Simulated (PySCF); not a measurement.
**From one method to the next for ScO2⁻**

Starting from one script, swap the method and compare what comes out for ScO2⁻.

Method: each script names its method and basis; program: PySCF 2.14.0.

1 further run of the same task is left out (it didn't finish).

### 1 Starting geometry

ScO2⁻: 3 atoms, charge -1, spin multiplicity 1.

Bond lengths: Sc1–O2 1.799 Å, Sc1–O3 1.799 Å. Angles: O2–Sc1–O3 130.5°.

### 2 The base run

The input, input.py:

```python
from pyscf import gto, scf, mcscf

mol = gto.M(
    atom='Sc 0.067 0.306 0; O -0.0941 -0.4301 1.6338; O -0.0941 -0.4301 -1.6338',
    basis='minao',
    charge=-1,
    spin=0,
    verbose=4,
)
mf = scf.RHF(mol)
mf.level_shift = 0.3
mf.kernel()
mc = mcscf.CASCI(mf, 4, 6)
mc.kernel()
mc.analyze()
mf.dip_moment()
print('orbital energies (hartree):', mf.mo_energy[..., max(0, mol.nelec[1]-3):mol.nelec[0]+3].round(4))
```

The run is started by

```sh
python input.py
```

Standard output:

```text
PySCF version 2.14.0

[INPUT] verbose = 4
[INPUT] num. atoms = 3
[INPUT] num. electrons = 38
[INPUT] charge = -1
[INPUT] spin (= nelec alpha-beta = 2S) = 0
[INPUT] symmetry False subgroup None
[INPUT] Mole.unit = angstrom
[INPUT] Symbol           X                Y                Z      unit          X                Y                Z       unit  Magmom
[INPUT]  1 Sc     0.067000000000   0.306000000000   0.000000000000 AA    0.126611650346   0.578256194117   0.000000000000 Bohr   0.0
[INPUT]  2 O     -0.094100000000  -0.430100000000   1.633800000000 AA   -0.177823228322  -0.812771206175   3.087434542314 Bohr   0.0
[INPUT]  3 O     -0.094100000000  -0.430100000000  -1.633800000000 AA   -0.177823228322  -0.812771206175  -3.087434542314 Bohr   0.0

nuclear repulsion = 109.188592330934
number of shells = 7
number of NR pGTOs = 158
number of NR cGTOs = 25
basis = minao
ecp = {}

******** <class 'pyscf.scf.hf.RHF'> ********
method = RHF
initial guess = minao
damping factor = 0
level_shift factor = 0.3
DIIS = <class 'pyscf.scf.diis.CDIIS'>
diis_start_cycle = 1
diis_space = 8
diis_damp = 0
SCF conv_tol = 1e-09
SCF conv_tol_grad = None
SCF max_cycles = 50
direct_scf = True
direct_scf_tol = 1e-13
Set gradient conv threshold to 3.16228e-05
Initial guess from minao.
init E= -908.908165598458
  HOMO = -0.548360374537766  LUMO = -0.274512289960648  gap/eV = 7.45179
cycle= 1 E= -908.798112039245  delta_E= 0.11  |g|= 0.759  |ddm|= 2.74
  HOMO = 0.237770236649343  LUMO = 0.494686431655274  gap/eV = 6.99105
cycle= 2 E= -909.160736721882  delta_E= -0.363  |g|= 0.383  |ddm|= 1.82
  HOMO = 0.0523173787297567  LUMO = 0.580215687141489  gap/eV = 14.36484
cycle= 3 E= -909.20329020437  delta_E= -0.0426  |g|= 0.165  |ddm|= 0.276
  HOMO = 0.0256260296081198  LUMO = 0.589611410747703  gap/eV = 15.34682
cycle= 4 E= -909.214168510198  delta_E= -0.0109  |g|= 0.0545  |ddm|= 0.196
  HOMO = 0.0268018570099559  LUMO = 0.589246995833938  gap/eV = 15.30491
cycle= 5 E= -909.216255291577  delta_E= -0.00209  |g|= 0.024  |ddm|= 0.114
  HOMO = 0.0248972576066303  LUMO = 0.58992715742337  gap/eV = 15.37525
cycle= 6 E= -909.217019453717  delta_E= -0.000764  |g|= 0.013  |ddm|= 0.076
  HOMO = 0.0240514764242179  LUMO = 0.589637255738598  gap/eV = 15.39037
cycle= 7 E= -909.217485587807  delta_E= -0.000466  |g|= 0.00831  |ddm|= 0.0696
  HOMO = 0.0238771591010831  LUMO = 0.589317229782861  gap/eV = 15.38641
cycle= 8 E= -909.217746410723  delta_E= -0.000261  |g|= 0.00556  |ddm|= 0.059
  HOMO = 0.0236479804739038  LUMO = 0.589139142069639  gap/eV = 15.38780
cycle= 9 E= -909.217861151105  delta_E= -0.000115  |g|= 0.00407  |ddm|= 0.0412
  HOMO = 0.0232867703768225  LUMO = 0.588557894924689  gap/eV = 15.38181
cycle= 10 E= -909.21792088473  delta_E= -5.97e-05  |g|= 0.00309  |ddm|= 0.0307
  HOMO = 0.0231476461142919  LUMO = 0.588457937126021  gap/eV = 15.38288
cycle= 11 E= -909.217956503846  delta_E= -3.56e-05  |g|= 0.00237  |ddm|= 0.0253
  HOMO = 0.0228983474050275  LUMO = 0.588190730459977  gap/eV = 15.38239
cycle= 12 E= -909.217979858842  delta_E= -2.34e-05  |g|= 0.00206  |ddm|= 0.0254
  HOMO = 0.0228736611290222  LUMO = 0.588138512819111  gap/eV = 15.38164
cycle= 13 E= -909.217989307449  delta_E= -9.45e-06  |g|= 0.00153  |ddm|= 0.0148
  HOMO = 0.0226349431699197  LUMO = 0.588095698981332  gap/eV = 15.38697
cycle= 14 E= -909.217994639666  delta_E= -5.33e-06  |g|= 0.0012  |ddm|= 0.0109
  HOMO = 0.0224402515542071  LUMO = 0.587983202548064  gap/eV = 15.38921
cycle= 15 E= -909.217997190414  delta_E= -2.55e-06  |g|= 0.000858  |ddm|= 0.00721
  HOMO = 0.0223500954263122  LUMO = 0.587940317597532  gap/eV = 15.39049
cycle= 16 E= -909.217998319545  delta_E= -1.13e-06  |g|= 0.000571  |ddm|= 0.00464
  HOMO = 0.0223276865999773  LUMO = 0.587938753018029  gap/eV = 15.39106
cycle= 17 E= -909.217998689068  delta_E= -3.7e-07  |g|= 0.000319  |ddm|= 0.00253
  HOMO = 0.0223179066990211  LUMO = 0.587942716831584  gap/eV = 15.39144
cycle= 18 E= -909.217998798533  delta_E= -1.09e-07  |g|= 0.000173  |ddm|= 0.00114
  HOMO = 0.0223149414006306  LUMO = 0.587943232856346  gap/eV = 15.39153
cycle= 19 E= -909.217998825982  delta_E= -2.74e-08  |g|= 9.04e-05  |ddm|= 0.000583
  HOMO = 0.0223156426126655  LUMO = 0.587943305916546  gap/eV = 15.39151
cycle= 20 E= -909.217998832858  delta_E= -6.88e-09  |g|= 4.95e-05  |ddm|= 0.000299
  HOMO = 0.0223178775464677  LUMO = 0.587944145692504  gap/eV = 15.39147
cycle= 21 E= -909.217998834915  delta_E= -2.06e-09  |g|= 2.43e-05  |ddm|= 0.000151
  HOMO = 0.0223183612321147  LUMO = 0.587944987948171  gap/eV = 15.39148
cycle= 22 E= -909.217998835516  delta_E= -6.01e-10  |g|= 8.68e-06  |ddm|= 8.08e-05
  HOMO = 0.0223203991155511  LUMO = 0.287945468640362  gap/eV = 7.22803
Extra cycle  E= -909.217998835575  delta_E= -5.88e-11  |g|= 8.29e-06  |ddm|= 2.65e-05
converged SCF energy = -909.217998835575

******** <class 'pyscf.mcscf.casci.CASCI'> ********
CAS (3e+3e, 4o), ncore = 16, nvir = 5
natorb = False
canonicalization = True
sorting_mo_energy = False
******** <class 'pyscf.fci.direct_spin1.FCISolver'> ********
max. cycles = 200
conv_tol = 1e-08
davidson only = False
linear dependence = 1e-12
level shift = 0.001
max iter space = 12
nroots = 1
pspace_size = 400
spin = None
Density matrix diagonal elements [1.99977222 1.99336537 1.85189635 0.15496606]
CASCI converged
CASCI E = -909.226358087611  E(CI) = -5.88326544728943  S^2 = 0.0000000
Natural occ [1.99977222 1.99336537 1.88307946 0.12378296]
Natural orbital (expansion on meta-Lowdin AOs) in CAS space
               #1        #2        #3        #4
0 Sc 1s         -0.00000   0.00000  -0.00015  -0.00019
0 Sc 2s          0.00000  -0.00000   0.00055   0.00072
0 Sc 3s         -0.00000   0.00000  -0.00765   0.00038
0 Sc 4s          0.00000  -0.00000   0.49995   0.76975
0 Sc 2px        -0.00011  -0.00000   0.00003  -0.00001
0 Sc 2py         0.00002  -0.00000   0.00013  -0.00003
0 Sc 2pz         0.00000   0.00002   0.00000   0.00000
0 Sc 3px        -0.01842  -0.00000   0.00464  -0.00570
0 Sc 3py         0.00403  -0.00000   0.02118  -0.02604
0 Sc 3pz        -0.00000   0.04527   0.00000  -0.00000
0 Sc 3dxy       -0.29045  -0.00000   0.09336  -0.11340
0 Sc 3dyz        0.00000  -0.16391   0.00000  -0.00000
0 Sc 3dz^2       0.00000   0.00000  -0.19240  -0.24754
0 Sc 3dxz       -0.00000  -0.03587   0.00000  -0.00000
0 Sc 3dx2-y2    -0.13353   0.00000  -0.20308   0.24666
1 O 1s          -0.00000  -0.00001  -0.00011   0.00045
1 O 2s          -0.00000  -0.01458  -0.09007  -0.10905
1 O 2px          0.65438  -0.14859  -0.04449   0.04210
1 O 2py         -0.14322  -0.67893  -0.20331   0.19236
1 O 2pz         -0.00000   0.04074  -0.52901   0.29195
2 O 1s           0.00000   0.00001  -0.00011   0.00045
2 O 2s           0.00000   0.01458  -0.09007  -0.10905
2 O 2px          0.65438   0.14859  -0.04449   0.04210
2 O 2py         -0.14322   0.67893  -0.20330   0.19236
2 O 2pz         -0.00000   0.04074   0.52901  -0.29195
<mo_coeff-mcscf|mo_coeff-hf>  1      1        1.00000000
<mo_coeff-mcscf|mo_coeff-hf>  2      2        0.61062546
<mo_coeff-mcscf|mo_coeff-hf>  2      3        0.79191951
<mo_coeff-mcscf|mo_coeff-hf>  3      2        0.79191951
<mo_coeff-mcscf|mo_coeff-hf>  3      3       -0.61062546
<mo_coeff-mcscf|mo_coeff-hf>  4      4        0.99999987
<mo_coeff-mcscf|mo_coeff-hf>  5      5        1.00000000
<mo_coeff-mcscf|mo_coeff-hf>  6      6        0.99999987
<mo_coeff-mcscf|mo_coeff-hf>  7      7        1.00000000
<mo_coeff-mcscf|mo_coeff-hf>  8      8        0.99997570
<mo_coeff-mcscf|mo_coeff-hf>  9      9        0.99974836
<mo_coeff-mcscf|mo_coeff-hf>  10     10       0.99989815
<mo_coeff-mcscf|mo_coeff-hf>  11     11       1.00000000
<mo_coeff-mcscf|mo_coeff-hf>  12     12       0.99989672
<mo_coeff-mcscf|mo_coeff-hf>  13     13       0.99972734
<mo_coeff-mcscf|mo_coeff-hf>  14     14       0.99997555
<mo_coeff-mcscf|mo_coeff-hf>  15     15       1.00000000
<mo_coeff-mcscf|mo_coeff-hf>  16     16       0.99996355
<mo_coeff-mcscf|mo_coeff-hf>  17     17       1.00000000
<mo_coeff-mcscf|mo_coeff-hf>  18     18       1.00000000
<mo_coeff-mcscf|mo_coeff-hf>  19     19       1.00000000
<mo_coeff-mcscf|mo_coeff-hf>  20     20       1.00000000
<mo_coeff-mcscf|mo_coeff-hf>  21     21       1.00000000
<mo_coeff-mcscf|mo_coeff-hf>  22     22       0.99993913
<mo_coeff-mcscf|mo_coeff-hf>  23     23       1.00000000
<mo_coeff-mcscf|mo_coeff-hf>  24     24       1.00000000
<mo_coeff-mcscf|mo_coeff-hf>  25     25       0.99993913
** Largest CI components **
  [alpha occ-orbitals] [beta occ-orbitals]            CI coefficient
  [0 1 2]              [0 1 2]                         0.947106942784
  [0 1 2]              [0 1 3]                         0.159704129285
  [0 1 3]              [0 1 2]                         0.159704129285
  [0 1 3]              [0 1 3]                        -0.220332507391
 ** Mulliken pop on meta-lowdin orthogonal AOs  **
 ** Mulliken pop  **
pop of  0 Sc 1s           2.00000
pop of  0 Sc 2s           2.00000
pop of  0 Sc 3s           1.99960
pop of  0 Sc 4s           0.70390
pop of  0 Sc 2px          2.00000
pop of  0 Sc 2py          2.00000
pop of  0 Sc 2pz          2.00000
pop of  0 Sc 3px          1.99927
pop of  0 Sc 3py          1.99753
pop of  0 Sc 3pz          1.99690
pop of  0 Sc 3dxy         0.18949
pop of  0 Sc 3dyz         0.62370
pop of  0 Sc 3dz^2        0.49911
pop of  0 Sc 3dxz         0.51052
pop of  0 Sc 3dx2-y2      0.13313
pop of  1 O 1s            2.00000
pop of  1 O 2s            1.85942
pop of  1 O 2px           1.64817
pop of  1 O 2py           1.70128
pop of  1 O 2pz           1.46456
pop of  2 O 1s            2.00000
pop of  2 O 2s            1.85942
pop of  2 O 2px           1.64817
pop of  2 O 2py           1.70128
pop of  2 O 2pz           1.46456
 ** Mulliken atomic charges  **
charge of    0Sc =      0.34684
charge of    1O =     -0.67342
charge of    2O =     -0.67342
Mulliken spin population analysis on meta-Lowdin AOs:
 ** Mulliken pop on meta-lowdin orthogonal AOs  **
 ** Mulliken pop  **
pop of  0 Sc 1s          -0.00000
pop of  0 Sc 2s          -0.00000
pop of  0 Sc 3s          -0.00000
pop of  0 Sc 4s          -0.00000
pop of  0 Sc 2px         -0.00000
pop of  0 Sc 2py         -0.00000
pop of  0 Sc 2pz          0.00000
pop of  0 Sc 3px         -0.00000
pop of  0 Sc 3py          0.00000
pop of  0 Sc 3pz          0.00000
pop of  0 Sc 3dxy         0.00000
pop of  0 Sc 3dyz        -0.00000
pop of  0 Sc 3dz^2       -0.00000
pop of  0 Sc 3dxz        -0.00000
pop of  0 Sc 3dx2-y2      0.00000
pop of  1 O 1s            0.00000
pop of  1 O 2s           -0.00000
pop of  1 O 2px           0.00000
pop of  1 O 2py           0.00000
pop of  1 O 2pz           0.00000
pop of  2 O 1s            0.00000
pop of  2 O 2s           -0.00000
pop of  2 O 2px          -0.00000
pop of  2 O 2py          -0.00000
pop of  2 O 2pz           0.00000
 ** Mulliken atomic charges  **
charge of    0Sc =     21.00000
charge of    1O =      8.00000
charge of    2O =      8.00000
spop of 0 Sc 1s        -0.00000
spop of 0 Sc 2s        -0.00000
spop of 0 Sc 3s        -0.00000
spop of 0 Sc 4s        -0.00000
spop of 0 Sc 2px       -0.00000
spop of 0 Sc 2py       -0.00000
spop of 0 Sc 2pz        0.00000
spop of 0 Sc 3px       -0.00000
spop of 0 Sc 3py        0.00000
spop of 0 Sc 3pz        0.00000
spop of 0 Sc 3dxy       0.00000
spop of 0 Sc 3dyz      -0.00000
spop of 0 Sc 3dz^2     -0.00000
spop of 0 Sc 3dxz      -0.00000
spop of 0 Sc 3dx2-y2    0.00000
spop of 1 O 1s          0.00000
spop of 1 O 2s         -0.00000
spop of 1 O 2px         0.00000
spop of 1 O 2py         0.00000
spop of 1 O 2pz         0.00000
spop of 2 O 1s          0.00000
spop of 2 O 2s         -0.00000
spop of 2 O 2px        -0.00000
spop of 2 O 2py        -0.00000
spop of 2 O 2pz         0.00000
Mulliken atomic spins:
spin of  0Sc =     -0.00000
spin of  1O =      0.00000
spin of  2O =      0.00000

WARN: System has nonzero charge -1; the dipole moment is origin-dependent.
Location of origin: [0. 0. 0.]

Dipole moment(X, Y, Z, Debye):  1.34054,  6.12588, -0.00000
orbital energies (hartree): [-0.0009  0.0074  0.0223  0.2879  0.4863  0.4967]
```

Wall time 2.6 s (1 thread, shared host).

Base result: E(SCF) = -909.217999 Eh, E(CAS) − E(SCF) = -0.00836 Eh.

The dipole of an ion depends on the origin.

Natural occupations of the active orbitals: 2.00, 1.99, 1.88, 0.12. 2 lie more than 0.1 from a whole number, so several configurations matter.

### 3 SCF alone

Run 1 changes step after the SCF: casci → none.

input.py, as its differences from that of step 2:

```diff
@@ -1,2 +1,2 @@
-from pyscf import gto, scf, mcscf
+from pyscf import gto, scf
 
@@ -12,5 +12,2 @@
 mf.kernel()
-mc = mcscf.CASCI(mf, 4, 6)
-mc.kernel()
-mc.analyze()
 mf.dip_moment()
```

The run is started by

```sh
python input.py
```

Standard output, cut to the lines that bear on the results:

```text
[lines on the frontier levels of each cycle are left out]
[... 37 set-up lines left out, the same as in an earlier log ...]
init E= -908.908165598458
cycle= 1 E= -908.798112039245  delta_E= 0.11  |g|= 0.759  |ddm|= 2.74
cycle= 2 E= -909.160736721882  delta_E= -0.363  |g|= 0.383  |ddm|= 1.82
cycle= 3 E= -909.20329020437  delta_E= -0.0426  |g|= 0.165  |ddm|= 0.276
cycle= 4 E= -909.214168510198  delta_E= -0.0109  |g|= 0.0545  |ddm|= 0.196
cycle= 5 E= -909.216255291577  delta_E= -0.00209  |g|= 0.024  |ddm|= 0.114
cycle= 6 E= -909.217019453717  delta_E= -0.000764  |g|= 0.013  |ddm|= 0.076
cycle= 7 E= -909.217485587807  delta_E= -0.000466  |g|= 0.00831  |ddm|= 0.0696
cycle= 8 E= -909.217746410723  delta_E= -0.000261  |g|= 0.00556  |ddm|= 0.059
cycle= 9 E= -909.217861151105  delta_E= -0.000115  |g|= 0.00407  |ddm|= 0.0412
cycle= 10 E= -909.21792088473  delta_E= -5.97e-05  |g|= 0.00309  |ddm|= 0.0307
cycle= 11 E= -909.217956503846  delta_E= -3.56e-05  |g|= 0.00237  |ddm|= 0.0253
cycle= 12 E= -909.217979858842  delta_E= -2.34e-05  |g|= 0.00206  |ddm|= 0.0254
cycle= 13 E= -909.217989307449  delta_E= -9.45e-06  |g|= 0.00153  |ddm|= 0.0148
cycle= 14 E= -909.217994639666  delta_E= -5.33e-06  |g|= 0.0012  |ddm|= 0.0109
cycle= 15 E= -909.217997190414  delta_E= -2.55e-06  |g|= 0.000858  |ddm|= 0.00721
cycle= 16 E= -909.217998319545  delta_E= -1.13e-06  |g|= 0.000571  |ddm|= 0.00464
cycle= 17 E= -909.217998689068  delta_E= -3.7e-07  |g|= 0.000319  |ddm|= 0.00253
cycle= 18 E= -909.217998798533  delta_E= -1.09e-07  |g|= 0.000173  |ddm|= 0.00114
cycle= 19 E= -909.217998825982  delta_E= -2.74e-08  |g|= 9.04e-05  |ddm|= 0.000583
cycle= 20 E= -909.217998832858  delta_E= -6.88e-09  |g|= 4.95e-05  |ddm|= 0.000299
cycle= 21 E= -909.217998834915  delta_E= -2.06e-09  |g|= 2.43e-05  |ddm|= 0.000151
cycle= 22 E= -909.217998835516  delta_E= -6.01e-10  |g|= 8.68e-06  |ddm|= 8.08e-05
Extra cycle  E= -909.217998835575  delta_E= -5.88e-11  |g|= 8.29e-06  |ddm|= 2.65e-05
converged SCF energy = -909.217998835575

WARN: System has nonzero charge -1; the dipole moment is origin-dependent.
Location of origin: [0. 0. 0.]

Dipole moment(X, Y, Z, Debye):  1.34054,  6.12588, -0.00000
orbital energies (hartree): [-0.0009  0.0074  0.0223  0.2879  0.4863  0.4967]
```

Run time: 2.2 s. Hardware: 1 thread, shared host.

This run: E(SCF) = -909.217999 Eh (no change).

(Continued in part 2 of 2.)
